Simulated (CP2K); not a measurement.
# CH5O2Si2 (SMILES O=C[SiH]O[SiH3]): GFN2-xTB

Aim: the energy change on altering one bond length of CH5O2Si2 at GFN2-xTB, from 2 runs. 

The calculation is run with CP2K 2026.2.

3 further runs of the same task are left out: 3 set aside as unsound or not needed.

### 1 Starting point

The species is CH5O2Si2 (10 atoms), meant as a doublet with charge 0. As SMILES, `O=C[SiH]O[SiH3]`. The shape is that of a GFN2-xTB optimisation. This is one conformer, not always the lowest.

Bond lengths: O1–C2 1.240 Å, C2–Si3 1.839 Å, Si3–O4 1.603 Å, O4–Si5 1.644 Å, C2–H6 1.102 Å, Si3–H7 1.442 Å, Si5–H8 1.458 Å, Si5–H9 1.456 Å, Si5–H10 1.461 Å. Some angles: O1–C2–Si3 121.3°, C2–Si3–O4 119.4°, Si3–O4–Si5 150.6°, O1–C2–H6 120.0°, Si3–C2–H6 118.7°, C2–Si3–H7 133.2°, O4–Si3–H7 107.3°, O4–Si5–H8 106.9°, O4–Si5–H9 107.9°, O4–Si5–H10 101.0°.

### 2 A single-point energy at GFN2-xTB

molecule.xyz reads:

```xyz
10

O     -2.176210    -0.143980     0.841990
C     -1.568850     0.871650     1.210860
Si     0.173880     1.176840     0.710410
O      0.913830     0.123600    -0.245200
Si     0.890320    -1.242170    -1.160050
H     -2.066800     1.604900     1.866350
H      1.085020     2.273190     0.927780
H     -0.011600    -0.988350    -2.277180
H      0.469330    -2.345480    -0.308200
H      2.291090    -1.330200    -1.566750
```

gas.inp reads:

```
&global
    project_name gas
    run_type ENERGY
    print_level MEDIUM
&end
&force_eval
    method Quickstep
    &dft
        multiplicity 2
        spin_polarized T
        &qs
            method XTB
            eps_default 1.0E-10
            &xtb
                gfn_type TBLITE
                &tblite
                    method GFN2
                &end
                check_atomic_charges F
            &end
        &end
        &poisson
            periodic NONE
            poisson_solver ANALYTIC
        &end
        &scf
            scf_guess ATOMIC
            eps_scf 1.0E-07
            max_scf 150
            added_mos 4
            &diagonalization
                algorithm STANDARD
            &end
            &mixing
                method DIRECT_P_MIXING
                alpha 0.4
            &end
            &smear ON
                method FERMI_DIRAC
                electronic_temperature [K] 300
            &end
        &end
        &print
            &moments
                periodic F
                reference COM
                max_moment 1
            &end
            &mo ON
                energies T
                occupation_numbers T
                ndigits 6
                &each
                    qs_scf 0
                &end
                add_last NUMERIC
            &end
            &hirshfeld OFF
            &end
        &end
    &end
    &subsys
        &cell
            abc 12.5 12.6 12.1
            periodic NONE
        &end
        &topology
            coord_file_name molecule.xyz
            coord_file_format XYZ
            &center_coordinates
            &end
        &end
    &end
&end
```

The run is started by

```bash
$ OMP_NUM_THREADS=1 cp2k.psmp -i gas.inp -o gas.out
```

Log:

```text
CP2K| version string:                                       CP2K version 2026.2
[...]
 GLOBAL| Method name                                                        CP2K
[...]
 GLOBAL| Run type                                                         ENERGY
[...]
                             - Atoms:                                         10
[...]
                             - Spherical basis functions:                     35
[...]
 Number of electrons:                                                         15
[...]
  *** SCF run converged in    27 steps ***
[...]
  Fermi energy:                                                -0.29860334529798
[...]
 TB_DIPOLE| Moment [Debye]          3.07336646       1.34940515      -0.45806255
 TB_DIPOLE| Derivative [a.u.]       0.00000000       0.00000000       0.00000000
[...]
 ENERGY| Total FORCE_EVAL ( QS ) energy [hartree]            -16.303279596014367
[...]
```

It took 1.1 s on 1 thread of Intel Xeon Platinum 8488C (Sapphire Rapids), shared host; peak memory 0.19 GiB.

### 3 The distorted shape at the same level

molecule.xyz reads:

```xyz
10

O     -2.495096    -0.527686     0.765914
C     -1.887736     0.487944     1.134784
Si    -0.145006     0.793134     0.634334
O      0.594944    -0.260106    -0.321276
Si     0.571434    -1.625876    -1.236126
H     -2.385686     1.221194     1.790274
H      1.085020     2.273190     0.927780
H     -0.330486    -1.372056    -2.353256
H      0.150444    -2.729186    -0.384276
H      1.972204    -1.713906    -1.642826
```

molecule.inp reads:

```
&GLOBAL
    PROJECT_NAME molecule
    RUN_TYPE ENERGY
    PRINT_LEVEL MEDIUM
&END GLOBAL
&FORCE_EVAL
    METHOD Quickstep
    &DFT
        CHARGE 0
        MULTIPLICITY 2
        UKS T
        &QS
            METHOD XTB
            EPS_DEFAULT 1.0E-10
            &XTB
                GFN_TYPE TBLITE
                &TBLITE
                    METHOD GFN2
                &END TBLITE
                CHECK_ATOMIC_CHARGES F
            &END XTB
        &END QS
        &POISSON
            PERIODIC NONE
            POISSON_SOLVER ANALYTIC
        &END POISSON
        ! self-consistent field
        &SCF
            SCF_GUESS ATOMIC
            EPS_SCF 1.0E-07
            MAX_SCF 150
            ADDED_MOS 4
            &DIAGONALIZATION
                ALGORITHM STANDARD
            &END DIAGONALIZATION
            &MIXING
                METHOD DIRECT_P_MIXING
                ALPHA 0.4
            &END MIXING
            &SMEAR ON
                METHOD FERMI_DIRAC
                ELECTRONIC_TEMPERATURE [K] 300
            &END SMEAR
        &END SCF
        &PRINT
            &MOMENTS
                PERIODIC F
                REFERENCE COM
                MAX_MOMENT 1
            &END MOMENTS
            &MO ON
                ENERGIES T
                OCCUPATION_NUMBERS T
                NDIGITS 6
                &EACH
                    QS_SCF 0
                &END EACH
                ADD_LAST NUMERIC
            &END MO
            &HIRSHFELD OFF
            &END HIRSHFELD
        &END PRINT
    &END DFT
    ! structure
    &SUBSYS
        &CELL
            ABC [angstrom] 12.5 13 12.1
            PERIODIC NONE
        &END CELL
        &TOPOLOGY
            COORD_FILE_NAME molecule.xyz
            COORD_FILE_FORMAT XYZ
            &CENTER_COORDINATES
            &END CENTER_COORDINATES
        &END TOPOLOGY
    &END SUBSYS
&END FORCE_EVAL
```

The run is started by

```bash
$ OMP_NUM_THREADS=1 cp2k.psmp -i molecule.inp > molecule.out 2>&1
```

Log:

```text
CP2K| version string:                                       CP2K version 2026.2
[...]
 GLOBAL| Method name                                                        CP2K
[...]
 GLOBAL| Run type                                                         ENERGY
[...]
                             - Atoms:                                         10
[...]
                             - Spherical basis functions:                     35
[...]
 Number of electrons:                                                         15
[...]
  *** SCF run converged in    27 steps ***
[...]
  Fermi energy:                                                -0.30388259331222
[...]
 TB_DIPOLE| Moment [Debye]          2.41524075       0.59833849      -0.61224223
 TB_DIPOLE| Derivative [a.u.]       0.00000000       0.00000000       0.00000000
[...]
 ENERGY| Total FORCE_EVAL ( QS ) energy [hartree]            -16.265683821469235
[...]
```

It took 1.1 s on 1 thread of Intel Xeon Platinum 8488C (Sapphire Rapids), shared host; peak memory 0.19 GiB.

### 4 Results

At GFN2-xTB:

| quantity | value |
| --- | --- |
| first shape: total energy | -16.30328 Eh |
| first shape: dipole moment (from atomic charges alone) | 3.39 D |
| first shape: HOMO energy (highest over α and β) | -8.32 eV |
| first shape: LUMO energy (lowest over α and β) | -7.93 eV |
| distorted shape: total energy | -16.26568 Eh |
| distorted shape: dipole moment (from atomic charges alone) | 2.56 D |
| distorted shape: HOMO energy (highest over α and β) | -8.46 eV |
| distorted shape: LUMO energy (lowest over α and β) | -8.08 eV |
| energy change with the Si3–H7 bond stretched from 1.442 to 1.947 Å | 1.023 eV |

In words: With the Si3–H7 bond stretched from 1.442 to 1.947 Å the energy rises by 1.02 eV (99 kJ/mol). The dipole (first shape) comes from point charges on the atoms alone, without atomic dipoles, so it is partial. The dipole (distorted shape) comes from point charges on the atoms alone, without atomic dipoles, so it is partial.
